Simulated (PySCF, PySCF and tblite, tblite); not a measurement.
# C7H8FNO: conformers and averaged spectra, part 2 of 2

PySCF and tblite. Atoms count from 0. Earlier steps stand in the parts before.

### 5 Shieldings, conformer 2: CAM-B3LYP/pcSseg-1

What the job is given:

```
{"job": {"xc": "CAM-B3LYP", "basis": "pcSseg-1", "kind": "nmr", "pop": false}, "charge": 0, "multiplicity": 1}
C      0.273971    -1.964902    -0.031812
C      0.319184    -0.490053    -0.160100
C      1.232262     0.371685     0.304175
C      2.403921     0.069642     1.011518
N      3.367209    -0.182287     1.581005
C      0.828299     1.780415    -0.042387
O     -0.284846     1.631493    -0.908045
C     -0.770684     0.303298    -0.838088
C     -2.099732     0.223398    -0.063205
F     -1.888645     0.349486     1.285750
H      1.206002    -2.337741     0.385493
H      0.100432    -2.426910    -1.003186
H     -0.543290    -2.254986     0.629223
H      1.612486     2.331824    -0.571835
H      0.548295     2.342031     0.861002
H     -0.971455    -0.041383    -1.862387
H     -2.754963     1.044229    -0.366269
H     -2.587206    -0.742921    -0.222509
```

The program printed:

```text
coarse grid: 15800 points
cycle   1  E = -500.8149944504  dE =  1.873e+00  |g| = 8.768e-01  |ddm| = 4.105e+00
cycle   2  E = -500.6646856916  dE =  1.503e-01  |g| = 1.292e+00  |ddm| = 1.897e+00
cycle   3  E = -500.9624340980  dE = -2.977e-01  |g| = 1.484e-01  |ddm| = 1.167e+00
cycle   4  E = -500.9652147428  dE = -2.781e-03  |g| = 9.870e-02  |ddm| = 1.693e-01
cycle   5  E = -500.9670886338  dE = -1.874e-03  |g| = 1.191e-02  |ddm| = 8.594e-02
cycle   6  E = -500.9671171175  dE = -2.848e-05  |g| = 4.780e-03  |ddm| = 1.562e-02
cycle   7  E = -500.9671225311  dE = -5.414e-06  |g| = 1.244e-03  |ddm| = 5.247e-03
final grid: 155240 points
cycle   8  E = -501.0640157706  dE = -3.870e-05  |g| = 5.661e-03  |ddm| = 1.979e-02
cycle   9  E = -501.0640133004  dE =  2.470e-06  |g| = 6.972e-03  |ddm| = 8.977e-03
cycle  10  E = -501.0640221064  dE = -8.806e-06  |g| = 6.474e-04  |ddm| = 5.061e-03
cycle  11  E = -501.0640221830  dE = -7.662e-08  |g| = 2.695e-04  |ddm| = 6.572e-04
cycle  12  E = -501.0640221930  dE = -9.975e-09  |g| = 1.532e-04  |ddm| = 3.458e-04
cycle  13  E = -501.0640221979  dE = -4.877e-09  |g| = 2.659e-05  |ddm| = 1.223e-04
cycle  14  E = -501.0640221980  dE = -1.510e-10  |g| = 9.891e-06  |ddm| = 3.680e-05
converged SCF energy = -501.0640221980

GIAO shielding tensors (ppm)
atom      isotropic    diamagn.    paramagn.     s11        s22        s33       span
  0 C      170.151     245.548     -75.397    152.229    173.275    184.949     32.720
  1 C       16.622     262.215    -245.593   -110.080     24.926    135.020    245.100
  2 C       65.893     261.477    -195.585    -34.124    101.426    130.377    164.501
  3 C       66.779     258.902    -192.124    -50.757    -47.948    299.041    349.798
  4 N      -64.220     343.330    -407.550   -230.056   -185.197    222.594    452.650
  5 C      102.901     241.367    -138.466     64.279     93.328    151.096     86.817
  6 O      281.488     399.436    -117.948    197.653    279.905    366.906    169.253
  7 C       88.583     247.979    -159.396     58.730     85.429    121.590     62.860
  8 C       94.588     240.748    -146.160     64.985     79.451    139.329     74.344
  9 F      435.777     477.710     -41.933    407.037    426.084    474.209     67.172
 10 H       28.929      29.308      -0.379     24.136     28.786     33.865      9.729
 11 H       29.957      28.643       1.314     25.669     27.667     36.536     10.867
 12 H       29.824      29.269       0.554     25.192     28.573     35.706     10.514
 13 H       26.859      27.516      -0.657     22.715     26.007     31.855      9.140
 14 H       26.776      28.353      -1.577     23.173     25.858     31.296      8.123
 15 H       27.063      30.966      -3.904     23.447     27.004     30.736      7.289
 16 H       26.769      27.918      -1.149     23.021     26.129     31.157      8.136
 17 H       27.138      29.268      -2.130     24.262     26.396     30.755      6.493
```

It took 43 s on 1 thread of INTEL XEON PLATINUM 8581C at 2.30GHz, shared host; peak memory 1.1 GiB.

This run: HOMO -8.77 eV, LUMO -0.26 eV; dipole 4.43 D.

### 6 Shieldings, conformer 3: CAM-B3LYP/pcSseg-1

What the job is given:

```
{"job": {"xc": "CAM-B3LYP", "basis": "pcSseg-1", "kind": "nmr", "pop": false}, "charge": 0, "multiplicity": 1}
C     -0.787820     1.236473    -1.338683
C     -0.357434     0.129444    -0.451554
C     -1.117431    -0.693375     0.282588
C     -2.514792    -0.684052     0.394333
N     -3.658152    -0.671038     0.484839
C     -0.247395    -1.683939     1.008720
O      1.059381    -1.444936     0.518249
C      1.086830    -0.252587    -0.247695
C      1.877992     0.859178     0.465881
F      3.220017     0.703715     0.253486
H     -0.514742     2.201049    -0.910241
H     -1.866526     1.214428    -1.473843
H     -0.299653     1.153453    -2.308754
H     -0.523347    -2.722304     0.790922
H     -0.290758    -1.535469     2.098234
H      1.598821    -0.464615    -1.197573
H      1.612925     1.845790     0.072990
H      1.713323     0.815103     1.546445
```

The program printed:

```text
coarse grid: 15800 points
cycle   1  E = -500.8076833715  dE =  1.881e+00  |g| = 8.876e-01  |ddm| = 4.083e+00
cycle   2  E = -500.6452014041  dE =  1.625e-01  |g| = 1.322e+00  |ddm| = 2.071e+00
cycle   3  E = -500.9586217577  dE = -3.134e-01  |g| = 1.495e-01  |ddm| = 1.278e+00
cycle   4  E = -500.9614356166  dE = -2.814e-03  |g| = 9.936e-02  |ddm| = 1.654e-01
cycle   5  E = -500.9633368869  dE = -1.901e-03  |g| = 1.213e-02  |ddm| = 8.697e-02
cycle   6  E = -500.9633663502  dE = -2.946e-05  |g| = 4.905e-03  |ddm| = 1.654e-02
cycle   7  E = -500.9633721566  dE = -5.806e-06  |g| = 1.206e-03  |ddm| = 5.209e-03
final grid: 155240 points
cycle   8  E = -501.0605194178  dE = -3.852e-05  |g| = 5.486e-03  |ddm| = 2.282e-02
cycle   9  E = -501.0605172634  dE =  2.154e-06  |g| = 6.719e-03  |ddm| = 9.528e-03
cycle  10  E = -501.0605253715  dE = -8.108e-06  |g| = 6.463e-04  |ddm| = 5.168e-03
cycle  11  E = -501.0605254479  dE = -7.634e-08  |g| = 2.508e-04  |ddm| = 6.705e-04
cycle  12  E = -501.0605254566  dE = -8.704e-09  |g| = 1.482e-04  |ddm| = 3.371e-04
cycle  13  E = -501.0605254611  dE = -4.533e-09  |g| = 2.814e-05  |ddm| = 1.197e-04
cycle  14  E = -501.0605254613  dE = -1.752e-10  |g| = 1.038e-05  |ddm| = 3.870e-05
converged SCF energy = -501.0605254613

GIAO shielding tensors (ppm)
atom      isotropic    diamagn.    paramagn.     s11        s22        s33       span
  0 C      169.916     245.420     -75.504    153.093    171.815    184.842     31.749
  1 C       17.530     263.719    -246.190   -107.299     26.469    133.419    240.718
  2 C       66.348     262.064    -195.716    -33.253    102.708    129.589    162.841
  3 C       66.982     258.928    -191.946    -50.503    -47.817    299.266    349.769
  4 N      -65.850     343.173    -409.023   -231.061   -188.507    222.018    453.080
  5 C      104.083     241.140    -137.057     63.228     96.140    152.881     89.653
  6 O      286.714     398.436    -111.722    211.636    289.235    359.272    147.637
  7 C       86.187     244.575    -158.387     57.890     87.930    112.742     54.851
  8 C       94.792     245.391    -150.599     65.765     79.254    139.356     73.591
  9 F      418.542     469.084     -50.543    374.160    414.356    467.110     92.950
 10 H       30.015      29.237       0.777     25.599     28.354     36.091     10.492
 11 H       28.996      29.307      -0.310     24.122     28.950     33.917      9.795
 12 H       29.877      28.657       1.220     25.561     27.921     36.150     10.590
 13 H       26.808      27.385      -0.577     22.585     26.071     31.768      9.183
 14 H       26.859      28.268      -1.409     22.771     26.175     31.632      8.861
 15 H       26.506      30.472      -3.966     24.212     25.420     29.886      5.674
 16 H       27.195      30.555      -3.360     22.287     28.243     31.055      8.768
 17 H       27.069      29.973      -2.904     23.272     28.170     29.765      6.492
```

It took 42 s on 1 thread of INTEL XEON PLATINUM 8581C at 2.30GHz, shared host; peak memory 1.1 GiB.

This run: HOMO -8.85 eV, LUMO -0.47 eV; dipole 2.15 D.

### 7 The ensemble: properties at CAM-B3LYP/pcSseg-1

What the job is given:

```
{"job": {"study": "conf", "smiles": "CC1=C(C#N)CO[C@@H]1CF", "search": {"seed": 8211, "n_embed": 90, "ff_keep": 18, "window": 3.0, "nmax": 10, "temps": [200, 250, 298.15, 350, 400], "t_ref": 298.15, "order": 0.002}, "level": {"nmr": {"xc": "CAM-B3LYP", "basis": "pcSseg-1"}}, "kind": "conf"}, "charge": 0, "multiplicity": 1}
C     -1.013273    -1.595303     0.581782
C     -0.438718    -0.259697     0.307858
C     -1.029750     0.831989    -0.195805
C     -2.363960     0.966380    -0.603018
N     -3.455109     1.073121    -0.940704
C     -0.036075     1.960700    -0.280346
O      1.134417     1.461352     0.348204
C      1.012034     0.065600     0.555668
C      1.944652    -0.688088    -0.413560
F      2.042726    -2.005815    -0.055248
H     -0.455911    -2.362374     0.045126
H     -2.058734    -1.632306     0.286075
H     -0.931793    -1.822637     1.644819
H     -0.369252     2.856352     0.255845
H      0.172696     2.236762    -1.324699
H      1.325960    -0.170212     1.581909
H      1.564029    -0.655082    -1.439624
H      2.947301    -0.254426    -0.365939
```

The program printed:

```text
conformer  sym    E(xTB)   E(DFT)   G(298.15 K)  weight  dipole/D
    1     C1      0.000    0.000    0.000   0.5539    2.581
    2     C1      1.162    0.142    0.149   0.4306    4.434
    3     C1      2.041    2.460    2.121   0.0154    2.147

mean shielding (ppm) by class
class atoms           200 K      250 K   298.15 K      350 K      400 K
  0 C  0            169.843    169.849    169.853    169.856    169.858
  1 C  1             12.901     12.995     13.069     13.141     13.207
  2 C  2             68.438     68.379     68.337     68.299     68.267
  3 C  3              66.82      66.82     66.821     66.822     66.824
  4 N  4            -64.557    -64.557    -64.564    -64.575    -64.589
  5 C  5             103.15     103.15    103.154    103.163    103.173
  6 O  6            288.712    288.565    288.476     288.41    288.362
  7 C  7             90.498     90.439     90.387     90.329     90.273
  8 C  8             94.151     94.162     94.172     94.181      94.19
  9 F  9            433.725    433.685    433.588     433.44    433.272
 10 H  10,11,12      29.515     29.517     29.518      29.52     29.521
 11 H  13            26.864     26.864     26.863     26.862     26.862
 12 H  14            26.877     26.875     26.874     26.873     26.873
 13 H  15            26.905     26.906     26.904     26.901     26.897
 14 H  16            27.103     27.097     27.094     27.093     27.093
 15 H  17            26.978     26.981     26.984     26.986     26.987
```

It took 2.2 min on 1 thread of INTEL XEON PLATINUM 8581C at 2.30GHz, shared host. This counts the runs that the step sums up.

The search (ETKDG and KDG, MMFF94s, GFN2-xTB) embedded 90 structures, kept 3 distinct ones after the force field and 3 after xTB; 3 were carried on (window 3.0 kcal/mol at the search's own energies). Energies: CAM-B3LYP/pcSseg-1 with D3(BJ).

The conformers at 298 K:

```tsv
no.	group	mirror pair	ΔE xTB	ΔE DFT	ΔG	weight (%)	μ (D)	O6–C7–C8–F9 (°)	A, B, C (GHz)
1	C1	no	0.00	0.00	0.00	55.4	2.58	168	2.33, 0.93, 0.72
2	C1	no	1.16	0.14	0.15	43.1	4.43	-75	2.11, 1.01, 0.87
3	C1	no	2.04	2.46	2.12	1.5	2.15	82	2.74, 0.82, 0.67
```

Energies in kcal/mol. ΔG holds xTB vibrations and rotation, symmetry numbers and mirror pairs.

Weights (%) by temperature:

```tsv
no.	200 K	250 K	298 K	350 K	400 K
1	57.8	56.4	55.4	54.4	53.6
2	41.9	42.8	43.1	43.0	42.7
3	0.3	0.8	1.5	2.6	3.7
```

Other ways of weighting, at the same temperature:

```tsv
scheme	1	2	3	mean μ (D)
DFT free energy	55	43	2	3.37
DFT energy, symmetry counted	55	44	1	3.39
DFT energy alone	55	44	1	3.39
xTB energy, symmetry counted	85	12	3	2.79
xTB free energy	84	12	5	2.78
lowest conformer only	100	0	0	2.58
equal weights	33	33	33	3.05
```

Shifts against references run at the same level (¹H TMS 31.78, ¹⁹F CFCl3 183.2, ¹⁷O H2O 340.2, ¹⁵N NH3 269.4, ¹³C TMS 185.1 ppm of shielding), by class of atoms, at 298 K:

```tsv
atoms	environment	no. 1	no. 2	no. 3	average
C1	fully substituted alkene carbon	174.9	168.5	167.6	172.0
C3	nitrile carbon	118.2	118.3	118.1	118.3
C2	fully substituted alkene carbon	114.8	119.2	118.7	116.8
C7	allylic sp3 CH bonded to O	93.2	96.5	98.9	94.7
C8	sp3 CH2 bonded to F	91.3	90.5	90.3	90.9
C5	allylic sp3 CH2 bonded to O	81.8	82.2	81.0	81.9
C0	allylic methyl carbon	15.5	14.9	15.2	15.2
H13	hydrogen on an allylic sp3 CH2 bonded to O	4.91	4.92	4.97	4.91
H14	hydrogen on an allylic sp3 CH2 bonded to O	4.83	5.00	4.92	4.90
H15	hydrogen on an allylic sp3 CH bonded to O	4.98	4.72	5.27	4.87
H17	hydrogen on an sp3 CH2 bonded to F	4.92	4.64	4.71	4.79
H16	hydrogen on an sp3 CH2 bonded to F	4.43	5.01	4.58	4.68
H10, H11, H12	hydrogen on an allylic methyl carbon	2.30	2.21	2.15	2.26
N4	nitrile nitrogen	334.2	333.6	335.3	334.0
O6	ether oxygen	46.2	58.7	53.5	51.7
F9	fluorine on an sp3 carbon	-249.1	-252.6	-235.3	-250.4
```

Effective distances for nuclear Overhauser effects, ⟨r⁻⁶⟩^(−1/6) over all pairs of two classes (Å): H13···H14 1.78; H16···H17 1.80; H15···H17 2.48; H15···H16 2.77; H10···H15 3.12; H14···H16 3.39; H10···H17 3.44; H10···H16 3.68.

### 8 What came out

This closing draws on all 2 parts.

```
                                quantity                                                value
                              conformers  3; the first in weight is no. 1 (C1), 55 % at 298 K
                 root-mean-square dipole                                               3.50 D
averaged ¹³C shifts (CAM-B3LYP/pcSseg-1)      172.0, 118.3, 116.8, 94.7, 90.9, 81.9, 15.2 ppm
 averaged ¹H shifts (CAM-B3LYP/pcSseg-1)               4.91, 4.90, 4.87, 4.79, 4.68, 2.26 ppm
averaged ¹⁹F shifts (CAM-B3LYP/pcSseg-1)                                           -250.4 ppm
```

Conformer 1 leads with 55 % at 298 K, and its share goes from 58 % at 200 K to 54 % at 400 K. Among conformers over 5 %, C1 differs by 6.4 ppm, while the average moves by 0.3 ppm from 200 to 400 K.

Hardware for the timed runs behind this: one thread of Intel Xeon Platinum 8581C. The machines were shared with other jobs.
